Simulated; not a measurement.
**K6SiSe: from a guess to a relaxed structure**

Aim: relax a trial structure of K6SiSe and see where it ends.

Computed with an electronic-structure code (DFT PBE, scalar-relativistic, plane waves, PAW, unless a step's input says otherwise).

## (1) The system as given

It takes space group P6/mmm (No. 191, hexagonal). Conventional cell: a = 6.335 Å, b = 6.335 Å, c = 7.182 Å, α = 90.00°, β = 90.00°, γ = 120.00°. Around K (site symmetry 2mm) lie 6 K at 3.17 to 3.78 Å and 2 Si at 3.60 Å and 2 Se at 3.69 Å. Around Si (site symmetry 6/mmm) lie 2 Se at 3.59 Å and 12 K at 3.60 Å. Se (site symmetry 6/mmm) is surrounded by 2 Si at 3.59 Å and 12 K at 3.69 Å.

Coordinates:

```
CELL_PARAMETERS angstrom
6.33530 0.00000 0.00000
-3.16765 5.48653 0.00000
0.00000 0.00000 7.18192
ATOMIC_POSITIONS crystal
K 0.50000 0.00000 0.76307
K 0.00000 0.50000 0.76307
K 0.50000 0.50000 0.76307
K 0.00000 0.50000 0.23693
K 0.50000 0.00000 0.23693
K 0.50000 0.50000 0.23693
Si 0.00000 0.00000 0.00000
Se 0.00000 0.00000 0.50000
```

The cell is invented: random cell by space group and Wyckoff sites (P6/mmm, No. 191). The dimensions are guesses.

## (2) A first look at the guess

The input, input.yaml:

```yaml
crystal:
  lattice:
    - [6.33530336, 0.0, 0.0]
    - [-3.16765168, 5.48653365, 0.0]
    - [0.0, 0.0, 7.18192026]
  atoms:
    - { symbol: K, position: [0.5, 0.0, 0.76306975] }
    - { symbol: K, position: [0.0, 0.5, 0.76306975] }
    - { symbol: K, position: [0.5, 0.5, 0.76306975] }
    - { symbol: K, position: [0.0, 0.5, 0.23693025] }
    - { symbol: K, position: [0.5, 0.0, 0.23693025] }
    - { symbol: K, position: [0.5, 0.5, 0.23693025] }
    - { symbol: Si, position: [0.0, 0.0, 0.0] }
    - { symbol: Se, position: [0.0, 0.0, 0.5] }
basis:
  ecutwfc: 420
kpoints:
  mp_grid: { grid: [3, 3, 4] }
hamiltonian:
  xc: pbe
scf:
  occupations: { method: gaussian, width: 0.1 }
  lower_state_search: "off"
output:
  forces: true
  stress: true
  eigenvalues: true
```

Started as:

```console
> dft run input.yaml --threads 1 --pin off --max-ram 2560MiB --backend cpu --events-out ev --progress --plain --runs-dir out
```

The log of the run, shortened:

```text
Warning: RAYON_NUM_THREADS=1 ignored (pool sized by the plan → 1); use --threads N
[...]
Pseudopotentials: kind: paw
Pseudopotential: K, paw, valence charge 9, recommended cutoff 420 eV (normal), K.paw
Pseudopotential: Si, paw, valence charge 4, recommended cutoff 420 eV (normal), Si.paw
Pseudopotential: Se, paw, valence charge 16, recommended cutoff 420 eV (normal), Se.paw
Functional definition: PBE
[...]
Crystal: 8 atoms, lattice volume = 249.635 Å³
Basis set: ecut = 420 eV, 4861 PW (Γ), exchange–correlation on 90×90×100 points (8 copies of the dense FFT grid, shifted against one another)
Bands: 45, of which v1, the nominal top of the filled ones, is band 37 counted from 1 (36 counted from 0)
Symmetry: 24 space group operations
[...]
Entropy (-TS):   -0.012663 eV (-1.583 meV/atom)
Fermi energy:    6.515045 eV
[...]
--- Forces (eV/Å), atoms counted from 1 ---
  atom   1  K      0.00000000     0.00000000    -0.30444948
  atom   2  K      0.00000000     0.00000000    -0.30444948
  atom   3  K      0.00000000    -0.00000000    -0.30444948
  atom   4  K      0.00000000    -0.00000000     0.30444948
  atom   5  K      0.00000000     0.00000000     0.30444948
  atom   6  K      0.00000000     0.00000000     0.30444948
  atom   7  Si    -0.00000000    -0.00000000     0.00000000
  atom   8  Se     0.00000000    -0.00000000     0.00000000
[...]
--- Stress (GPa, compression-positive) ---
        4.332729       0.000000       0.000000
        0.000000       4.332729       0.000000
        0.000000       0.000000       2.778319
  P = ⅓ Tr σ = 3.8146 GPa (38.146 kbar)
--- Band table (eV; the first three rows and the last of 9) ---
[...]
```

Run time: 12 s. Hardware: 1 thread of Arm Neoverse N1, shared host; peak memory 0.47 GiB.

From the probe: pressure 3.8 GPa, largest force 0.30 eV/Å, gap on this mesh none (metal). A guess like this is first relaxed loosely on the coarse mesh.

## (3) Rough relaxation on the coarse mesh

Changes to input.yaml since step 2:

```diff
@@ -27 +27,6 @@
   eigenvalues: true
+relax:
+  adjacent_minimum: "off"
+  f_tol: 0.04
+  max_steps: 70
+  cell: { stress_tol: 0.4 }
```

Started as:

```console
> dft run input.yaml --threads 1 --pin off --max-ram 2560MiB --backend cpu --events-out ev --progress --plain --runs-dir out
```

The log of the run:

```text
Warning: RAYON_NUM_THREADS=1 ignored (pool sized by the plan → 1); use --threads N
Engine: dft, aarch64-unknown-linux-gnu
[... 5 set-up lines as earlier in the session ...]
  parameter kappa = 0.804
  parameter beta = 0.06672455060314922
  exchange = pbe_x(kappa = kappa, mu = beta*pi^2/3)
  correlation = pbe_c(beta = beta)
Crystal: 8 atoms, lattice volume = 249.635 Å³
Basis set: ecut = 420 eV, 4861 PW (Γ), exchange–correlation on 90×90×100 points (8 copies of the dense FFT grid, shifted against one another)
Bands: 45, of which v1, the nominal top of the filled ones, is band 37 counted from 1 (36 counted from 0)
[... 1 set-up line as earlier in the session ...]
Space group: P6/mmm (ITA 191), of the structure as read, at distance tolerance 6.3e-5 Å
k-points: 9 of 36
Non-local potential: K, projectors of the file, l = 0: 3, l = 1: 2, l = 2: 2
Non-local potential: Si, projectors of the file, l = 0: 2, l = 1: 2, l = 2: 2
Non-local potential: Se, projectors of the file, l = 0: 2, l = 1: 2, l = 2: 3, l = 3: 1
PAW form: soft (Blöchl's): semilocal exchange-correlation on the pseudo side does not see the compensation charge
PAW one-centre angular grid: K, 110 points (default); XC on 64 Gauss nodes
PAW one-centre angular grid: Si, 110 points (default); XC on 64 Gauss nodes
PAW one-centre angular grid: Se, 590 points (default); XC on 64 Gauss nodes
Initial density: superposition of atomic densities (neutral atoms: chi_scale 0, normalization atom), corrected by the library's trained network
Initial wavefunctions: pseudopotential atomic-orbital guess
Functional: x = pbe(κ = 0.804, μ = 0.2195149727645171), c = pbe(β = 0.06672455060314922)
SCF iter   1: F=—  HF=-15329.617425 eV  |F-HF|=—  |Δ(HF+E_count)|=         —  Δρ=2.66e-3  dr2=4.11e-2  ethr=1.77e-3  ⟨swp⟩=12.7  Hψ=2118  notcnv=0
preconditioner: auto → Kerker (q_TF=auto, 2.228 Å⁻¹)  [metal: Δε(μ)=0.048 eV  Ē_g=13.747 eV  σ=0.100 eV  W_gap=0.26  n_scr=52 (ndim 8)  ℏωp=16.9 eV  f_vac=0.000  D(μ)=2.69/eV (n_scr^D=8)]
SCF iter   2: F=—  HF=-15329.613027 eV  |F-HF|=—  |Δ(HF+E_count)|=   4.40e-3  Δρ=1.37e-3  dr2=1.25e-2  ethr=5.55e-5  ⟨swp⟩=2.0  Hψ=508  notcnv=0
SCF iter   3: F=—  HF=-15329.612095 eV  |F-HF|=—  |Δ(HF+E_count)|=   9.31e-4  Δρ=4.77e-4  dr2=2.13e-3  ethr=1.69e-5  ⟨swp⟩=2.0  Hψ=711  notcnv=0
SCF iter   4: F=—  HF=-15329.611868 eV  |F-HF|=—  |Δ(HF+E_count)|=   2.28e-4  Δρ=2.52e-4  dr2=6.10e-4  ethr=2.87e-6  ⟨swp⟩=2.0  Hψ=719  notcnv=0
SCF iter   5: F=—  HF=-15329.611794 eV  |F-HF|=—  |Δ(HF+E_count)|=   7.40e-5  Δρ=7.98e-5  dr2=5.14e-5  ethr=8.25e-7  ⟨swp⟩=2.1  Hψ=513  notcnv=0
SCF iter   6: F=—  HF=-15329.611515 eV  |F-HF|=—  |Δ(HF+E_count)|=   2.79e-4  Δρ=2.11e-5  dr2=3.71e-6  ethr=6.95e-8  ⟨swp⟩=2.3  Hψ=542  notcnv=0
SCF iter   7: F=—  HF=-15329.611515 eV  |F-HF|=—  |Δ(HF+E_count)|=   9.19e-8  Δρ=7.65e-6  dr2=4.27e-7  ethr=5.01e-9  ⟨swp⟩=2.1  Hψ=517  notcnv=0
SCF iter   8: F=-15329.611515 eV  HF=-15329.611515 eV  |F-HF|=2.22e-9  |Δ(HF+E_count)|=   1.45e-8  Δρ=2.76e-6  dr2=3.26e-8  ethr=1.35e-10  ⟨swp⟩=10.8  Hψ=1681  notcnv=0
SCF 1 converged in 8 iterations: F = -15329.611515 eV  dr2 = 3.26e-8
relax step   1: F+E_penalty+E_count = -15329.61151476 eV  Δ(F+E_penalty+E_count) = +0.000e0 eV  max|allowed force component| = 3.044e-1 eV/Å  Δτ_max = 0.0000 Å  P = +3.815 GPa  Ω = 249.635 Å³  (8 SCF iters, dr2 threshold 1.00e-7 eV, accepted)
Crystal: 8 atoms, lattice volume = 277.121 Å³
Basis set: ecut = 420 eV, 5413 PW (Γ), exchange–correlation on 90×90×100 points (8 copies of the dense FFT grid, shifted against one another)
Initial density: handed on by an earlier stage of this run
Initial wavefunctions: those handed on with the density
iter 1 solved again at ethr=1.58e-3 eV; its pass at ethr=3.10e-3 eV (dr2=1.17e0 eV) is discarded
SCF iter   1: F=—  HF=-15330.431466 eV  |F-HF|=—  |Δ(HF+E_count)|=         —  Δρ=9.55e-3  dr2=1.17e0  ethr=1.58e-3  ⟨swp⟩=1.0  Hψ=2095  notcnv=0
preconditioner: auto → Kerker (q_TF=auto, 2.189 Å⁻¹)  [metal: Δε(μ)=0.056 eV  Ē_g=4.013 eV  σ=0.100 eV  W_gap=0.30  n_scr=52 (ndim 8)  ℏωp=8.3 eV  f_vac=0.000  D(μ)=3.07/eV (n_scr^D=20)]
SCF iter   2: F=—  HF=-15330.267246 eV  |F-HF|=—  |Δ(HF+E_count)|=   1.64e-1  Δρ=4.03e-3  dr2=3.63e-1  ethr=1.58e-3  ⟨swp⟩=2.4  Hψ=489  notcnv=0
SCF iter   3: F=—  HF=-15330.204144 eV  |F-HF|=—  |Δ(HF+E_count)|=   6.31e-2  Δρ=1.94e-3  dr2=8.24e-2  ethr=4.91e-4  ⟨swp⟩=2.3  Hψ=845  notcnv=0  defer=8
SCF iter   4: F=—  HF=-15330.185779 eV  |F-HF|=—  |Δ(HF+E_count)|=   1.84e-2  Δρ=1.43e-3  dr2=2.76e-2  ethr=1.11e-4  ⟨swp⟩=2.0  Hψ=708  notcnv=0  defer=8
SCF iter   5: F=—  HF=-15330.178615 eV  |F-HF|=—  |Δ(HF+E_count)|=   7.16e-3  Δρ=5.11e-4  dr2=1.30e-3  ethr=3.73e-5  ⟨swp⟩=2.0  Hψ=455  notcnv=0  defer=8
SCF iter   6: F=—  HF=-15330.178303 eV  |F-HF|=—  |Δ(HF+E_count)|=   3.12e-4  Δρ=1.67e-4  dr2=1.49e-4  ethr=1.76e-6  ⟨swp⟩=2.0  Hψ=724  notcnv=0  defer=8
SCF iter   7: F=—  HF=-15330.178143 eV  |F-HF|=—  |Δ(HF+E_count)|=   1.60e-4  Δρ=5.01e-5  dr2=1.63e-5  ethr=2.01e-7  ⟨swp⟩=2.1  Hψ=511  notcnv=0  defer=15
SCF iter   8: F=—  HF=-15330.178146 eV  |F-HF|=—  |Δ(HF+E_count)|=   3.68e-6  Δρ=1.34e-5  dr2=1.46e-6  ethr=2.20e-8  ⟨swp⟩=2.0  Hψ=709  notcnv=0  defer=15
SCF iter   9: F=-15330.178146 eV  HF=-15330.178146 eV  |F-HF|=8.78e-8  |Δ(HF+E_count)|=   1.36e-7  Δρ=4.54e-6  dr2=1.32e-7  ethr=1.08e-9  ⟨swp⟩=12.0  Hψ=1918  notcnv=0
SCF 2 converged in 9 iterations: F = -15330.178146 eV  dr2 = 1.32e-7
relax step   2: F+E_penalty+E_count = -15330.17814613 eV  Δ(F+E_penalty+E_count) = -5.666e-1 eV  max|allowed force component| = 3.086e-2 eV/Å  Δτ_max = 0.0949 Å  P = +1.824 GPa  Ω = 277.121 Å³  energy of the carried Pulay correction = -7.861e-4 eV  (9 SCF iters, dr2 threshold 8.00e-7 eV, accepted)
Crystal: 8 atoms, lattice volume = 311.242 Å³
Basis set: ecut = 420 eV, 6085 PW (Γ), exchange–correlation on 90×90×100 points (8 copies of the dense FFT grid, shifted against one another)
iter 1 solved again at ethr=8.52e-4 eV; its pass at ethr=3.10e-3 eV (dr2=6.31e-1 eV) is discarded
SCF iter   1: F=—  HF=-15330.542824 eV  |F-HF|=—  |Δ(HF+E_count)|=         —  Δρ=7.58e-3  dr2=6.28e-1  ethr=8.52e-4  ⟨swp⟩=1.1  Hψ=2401  notcnv=0
preconditioner: auto → Resta (q_TF=auto, 2.147 Å⁻¹)  ε∞=5.2  [insulator: Δε(μ)=0.130 eV  Ē_g=3.850 eV  σ=0.100 eV  W_gap=0.58  n_scr=58 (ndim 8)  ℏωp=7.9 eV  f_vac=0.000  D(μ)=1.95/eV (n_scr^D=8)  ε∞_Penn≈5.2]
SCF iter   2: F=—  HF=-15330.409310 eV  |F-HF|=—  |Δ(HF+E_count)|=   1.34e-1  Δρ=1.52e-3  dr2=2.18e-2  ethr=8.48e-4  ⟨swp⟩=3.3  Hψ=565  notcnv=0
SCF iter   3: F=—  HF=-15330.402183 eV  |F-HF|=—  |Δ(HF+E_count)|=   7.13e-3  Δρ=9.95e-4  dr2=7.44e-3  ethr=2.95e-5  ⟨swp⟩=2.0  Hψ=785  notcnv=0
SCF iter   4: F=—  HF=-15330.400882 eV  |F-HF|=—  |Δ(HF+E_count)|=   1.30e-3  Δρ=4.84e-4  dr2=1.25e-3  ethr=1.00e-5  ⟨swp⟩=2.0  Hψ=456  notcnv=0
SCF iter   5: F=—  HF=-15330.400786 eV  |F-HF|=—  |Δ(HF+E_count)|=   9.60e-5  Δρ=1.35e-4  dr2=1.12e-4  ethr=1.69e-6  ⟨swp⟩=2.0  Hψ=723  notcnv=0
SCF iter   6: F=—  HF=-15330.400594 eV  |F-HF|=—  |Δ(HF+E_count)|=   1.92e-4  Δρ=6.14e-5  dr2=1.66e-5  ethr=1.52e-7  ⟨swp⟩=2.0  Hψ=727  notcnv=0
SCF iter   7: F=-15330.400600 eV  HF=-15330.400600 eV  |F-HF|=1.59e-7  |Δ(HF+E_count)|=   6.78e-6  Δρ=9.26e-6  dr2=6.46e-7  ethr=1.08e-9  ⟨swp⟩=10.6  Hψ=2245  notcnv=0
SCF 3 converged in 7 iterations: F = -15330.400600 eV  dr2 = 6.46e-7
relax step   3: F+E_penalty+E_count = -15330.40060031 eV  Δ(F+E_penalty+E_count) = -2.225e-1 eV  max|allowed force component| = 3.430e-2 eV/Å  Δτ_max = 0.0259 Å  P = +0.338 GPa  Ω = 311.242 Å³  energy of the carried Pulay correction = -1.656e-3 eV  (7 SCF iters, dr2 threshold 8.00e-7 eV, accepted)
Basis set: ecut = 420 eV, 6085 PW (Γ), exchange–correlation on 96×96×108 points (8 copies of the dense FFT grid, shifted against one another)
Initial wavefunctions: pseudopotential atomic-orbital guess (no wavefunctions were taken with the density)
iter 1 solved again at ethr=2.11e-6 eV; its pass at ethr=3.10e-3 eV (dr2=1.56e-3 eV) is discarded
SCF iter   1: F=—  HF=-15330.391412 eV  |F-HF|=—  |Δ(HF+E_count)|=         —  Δρ=5.06e-4  dr2=2.40e-5  ethr=2.11e-6  ⟨swp⟩=2.9  Hψ=2850  notcnv=0
preconditioner: auto → Resta (q_TF=auto, 2.147 Å⁻¹)  ε∞=5.5  [insulator: Δε(μ)=0.158 eV  Ē_g=3.710 eV  σ=0.100 eV  W_gap=0.63  n_scr=58 (ndim 8)  ℏωp=7.9 eV  f_vac=0.000  D(μ)=1.86/eV (n_scr^D=2)  ε∞_Penn≈5.5]
SCF iter   2: F=—  HF=-15330.400647 eV  |F-HF|=—  |Δ(HF+E_count)|=   9.24e-3  Δρ=2.55e-4  dr2=5.94e-6  ethr=3.25e-8  ⟨swp⟩=2.8  Hψ=707  notcnv=0
SCF iter   3: F=—  HF=-15330.403635 eV  |F-HF|=—  |Δ(HF+E_count)|=   2.99e-3  Δρ=5.76e-5  dr2=5.70e-7  ethr=8.02e-9  ⟨swp⟩=2.7  Hψ=717  notcnv=0
SCF iter   4: F=—  HF=-15330.403790 eV  |F-HF|=—  |Δ(HF+E_count)|=   1.55e-4  Δρ=6.03e-6  dr2=6.46e-8  ethr=7.71e-10  ⟨swp⟩=2.0  Hψ=740  notcnv=0
SCF iter   5: F=—  HF=-15330.403792 eV  |F-HF|=—  |Δ(HF+E_count)|=   1.34e-6  Δρ=1.65e-6  dr2=1.34e-8  ethr=8.73e-11  ⟨swp⟩=2.0  Hψ=740  notcnv=0
SCF iter   6: F=-15330.403792 eV  HF=-15330.403792 eV  |F-HF|=3.35e-10  |Δ(HF+E_count)|=   1.26e-8  Δρ=5.50e-7  dr2=2.05e-9  ethr=6.92e-12  ⟨swp⟩=7.3  Hψ=1416  notcnv=0
SCF 4 converged in 6 iterations: F = -15330.403792 eV  dr2 = 2.05e-9
relax step   4: F+E_penalty+E_count = -15330.40379177 eV  Δ(F+E_penalty+E_count) = -3.191e-3 eV  max|allowed force component| = 3.436e-2 eV/Å  Δτ_max = 0.0000 Å  P = +0.354 GPa  Ω = 311.242 Å³  stress off target by 3.59e-1 GPa  SCF on the basis re-selected at this cell (its energy is not comparable with the rows above)  (6 SCF iters)
basis re-selected at this cell: Δ(F+E_penalty+E_count) = -3.191e-3 eV, ΔP = +0.016 GPa vs the last step (what re-selecting the basis moved, of the pressure what is left beyond the Pulay correction that the steps carried, after the strain that the cell walked since its last selection, with what the two solves' SCF thresholds leave and, on support functions, any second-order correction that the steps lacked; it is no measure of the basis error at this ecutwfc). The dense FFT grid was sized anew with the basis: this SCF ran on 48×48×54 points, the steps before it on 45×45×50, so part of this shift can come from that change (see relax.cell in the input reference). This SCF's stress stands 3.59e-1 GPa from its target on what of the cell is left free (relax.cell.stress_tol is 4.00e-1 GPa) and its largest allowed force component is 3.44e-2 eV/Å (relax.f_tol is 4.00e-2 eV/Å): within both
SCF converged after 6 iterations
Free energy (F): -15330.403792 eV
Harris-Foulkes:  -15330.403792 eV  (|F-HF|=3.35e-10)
Internal energy: -15330.394519 eV  (E = F + TS)
E sigma→0 (E₀):  -15330.399155 eV
Entropy (-TS):   -0.009273 eV (-1.159 meV/atom)
Fermi energy:    4.727162 eV
--- Per-component energies (eV) ---
  E_band       = -1138.326288
  E_kinetic    = 1672.433549
  E_local      = -6878.411766  (includes V_loc(G=0)·N_el)
  E_nonlocal   = -491.140183
  E_hartree    = 2821.442683
  E_xc         = -964.371702
  E_vxc        = -1126.246306  (∫ρ·V_xc dr)
  E_paw        = -7115.296766  (= ΣΔE_a)
  E_vpaw       = 42.152176  (= ΣTr[D̂ρ^β])
  E_aug_tail   = -0.000604  (compensation charges beyond the density's cutoff)
  E_ewald      = -4375.049729
  E_smearing   = -0.009273  (= −TS)
  E_closure    = -0.000000  (closes the sum)
  Σ components = -15330.403792   (vs F -15330.403792, Δ=0.00e0)
--- Forces (eV/Å), atoms counted from 1 ---
  atom   1  K     -0.00000000     0.00000000    -0.03435687
  atom   2  K      0.00000000    -0.00000000    -0.03435687
  atom   3  K      0.00000000     0.00000000    -0.03435687
  atom   4  K      0.00000000    -0.00000000     0.03435687
  atom   5  K     -0.00000000     0.00000000     0.03435687
  atom   6  K      0.00000000     0.00000000     0.03435687
  atom   7  Si     0.00000000     0.00000000     0.00000000
  atom   8  Se     0.00000000    -0.00000000     0.00000000
  max |Σ_I F_I| component: 5.78e-19 eV/Å
--- Stress (GPa, compression-positive) ---
        0.358922       0.000000       0.000000
        0.000000       0.358922       0.000000
        0.000000       0.000000       0.344954
  P = ⅓ Tr σ = 0.3543 GPa (3.543 kbar)
--- Band table (eV; the first three rows and the last of 9) ---
  k-point 0: bands = ["-42.5983", "-42.5897", "-42.5897", "-42.5605", "-42.5605", "-27.7013", "-27.6788", "-27.6114", "-27.6114", "-27.5910", "-27.5910", "-11.7592", "-11.7076", "-11.3328", "-11.2944", "-11.2944", "-11.2552", "-11.2552", "-11.1941", "-11.1941", "-11.0320", "-10.9406", "-10.9406", "-10.9189", "-10.9189", "-10.8956", "-10.8956", "-10.8444", "-10.8210", "-7.2566", "-1.5742", "2.0779", "2.5616", "2.5616", "2.9396", "4.1953", "4.1953", "5.1436", "5.3645", "5.7431", "5.8627", "5.8627", "6.0723", "6.2983", "7.0817"]
  k-point 1: bands = ["-42.5983", "-42.5897", "-42.5897", "-42.5605", "-42.5605", "-27.6981", "-27.6820", "-27.6085", "-27.6085", "-27.5939", "-27.5939", "-11.7518", "-11.7151", "-11.2907", "-11.2888", "-11.2888", "-11.2609", "-11.2609", "-11.1584", "-11.1584", "-11.0772", "-10.9782", "-10.9782", "-10.9156", "-10.9156", "-10.8990", "-10.8990", "-10.8410", "-10.8244", "-7.2545", "-1.6238", "2.4076", "2.5683", "2.5683", "3.1230", "4.1804", "4.1804", "4.5375", "5.2805", "5.3038", "6.0816", "6.0816", "6.0882", "6.4912", "7.1108"]
  k-point 2: bands = ["-42.5983", "-42.5897", "-42.5897", "-42.5605", "-42.5605", "-27.6917", "-27.6885", "-27.6027", "-27.6027", "-27.5997", "-27.5997", "-11.7361", "-11.7310", "-11.2770", "-11.2770", "-11.2727", "-11.2727", "-11.1991", "-11.1718", "-11.0826", "-11.0826", "-11.0560", "-11.0560", "-10.9087", "-10.9087", "-10.9058", "-10.9058", "-10.8343", "-10.8312", "-7.2524", "-1.6706", "2.5752", "2.5752", "2.9721", "3.3368", "3.9136", "4.1653", "4.1653", "4.5986", "5.5955", "5.7055", "6.6563", "6.6563", "6.6834", "6.6834"]
  k-point 8: bands = ["-42.5983", "-42.5897", "-42.5897", "-42.5605", "-42.5605", "-27.6475", "-27.6475", "-27.6444", "-27.6444", "-27.6028", "-27.5998", "-11.4316", "-11.4316", "-11.4274", "-11.4274", "-11.1409", "-11.1409", "-11.1267", "-11.1251", "-11.1132", "-11.1132", "-11.0818", "-11.0716", "-11.0687", "-11.0558", "-10.9608", "-10.9608", "-10.9572", "-10.9572", "-7.2388", "-1.5873", "2.3027", "2.3027", "3.0436", "3.4269", "3.4269", "4.5428", "5.0205", "5.0205", "5.6565", "5.6565", "6.7025", "7.2851", "7.5997", "7.5997"]
--- Relaxed structure (3 steps of the walk, 3 accepted, 1 SCFs on fresh bases) ---
  F+E_penalty+E_count = -15330.40379177 eV   max|allowed force component| = 3.436e-2 eV/Å   (the final SCF, on the basis selected at the relaxed cell)
  cell:  # Å, volume = 311.2415 Å³
    - [6.896930077273221, 0.0, 0.0]
    - [-3.4484650386366105, 5.972916655043582, 0.0]
    - [0.0, 0.0, 7.555361236678897]
  atoms:
    - { symbol: K, position: [0.5, 5.766489488250989e-35, 0.7534684834341215] }
    - { symbol: K, position: [0.0, 0.5, 0.7534684834341215] }
    - { symbol: K, position: [0.5, 0.5, 0.7534684834341215] }
    - { symbol: K, position: [0.0, 0.5, 0.2465315165658783] }
    - { symbol: K, position: [0.5, -7.689604876882004e-35, 0.2465315165658783] }
    - { symbol: K, position: [0.5, 0.5, 0.2465315165658783] }
    - { symbol: Si, position: [-1.232076231697804e-35, -2.1316528565009853e-35, -1.8115525651667498e-19] }
    - { symbol: Se, position: [1.1168919594837588e-35, 1.172951839827532e-35, 0.49999999999999994] }
```

It took 60 s on 1 thread of Arm Neoverse N1, shared host; peak memory 0.52 GiB.

Step by step:

```
step  energy from step 1 (eV/cell)  largest force component (eV/Å)  pressure (GPa)  volume (Å³)
   1                        0.0000                          0.3044            3.81       249.64
   2                       -0.5666                          0.0309            1.82       277.12
   3                       -0.7891                          0.0343            0.34       311.24
   4                       -0.7923                          0.0344            0.35       311.24
```

Step 1 is the start. Step 4 repeats the geometry before it on a plane-wave basis chosen anew for that cell, so its energy need not be comparable with the rows above.

|  | before | after | change |
| --- | --- | --- | --- |
| a (Å) | 6.335 | 6.897 | +8.9 % |
| b (Å) | 6.335 | 6.897 | +8.9 % |
| c (Å) | 7.182 | 7.555 | +5.2 % |
| volume (Å³/atom) | 31.20 | 38.91 | +24.7 % |
| shortest distance (Å) | 3.168 | 3.448 | +8.9 % |
| space group (0.01 Å) | P6/mmm | P6/mmm | same |

The run keeps the 24 symmetry operations of the start, so it could not have lowered the symmetry.

(Part 1 of 3 ends here.)
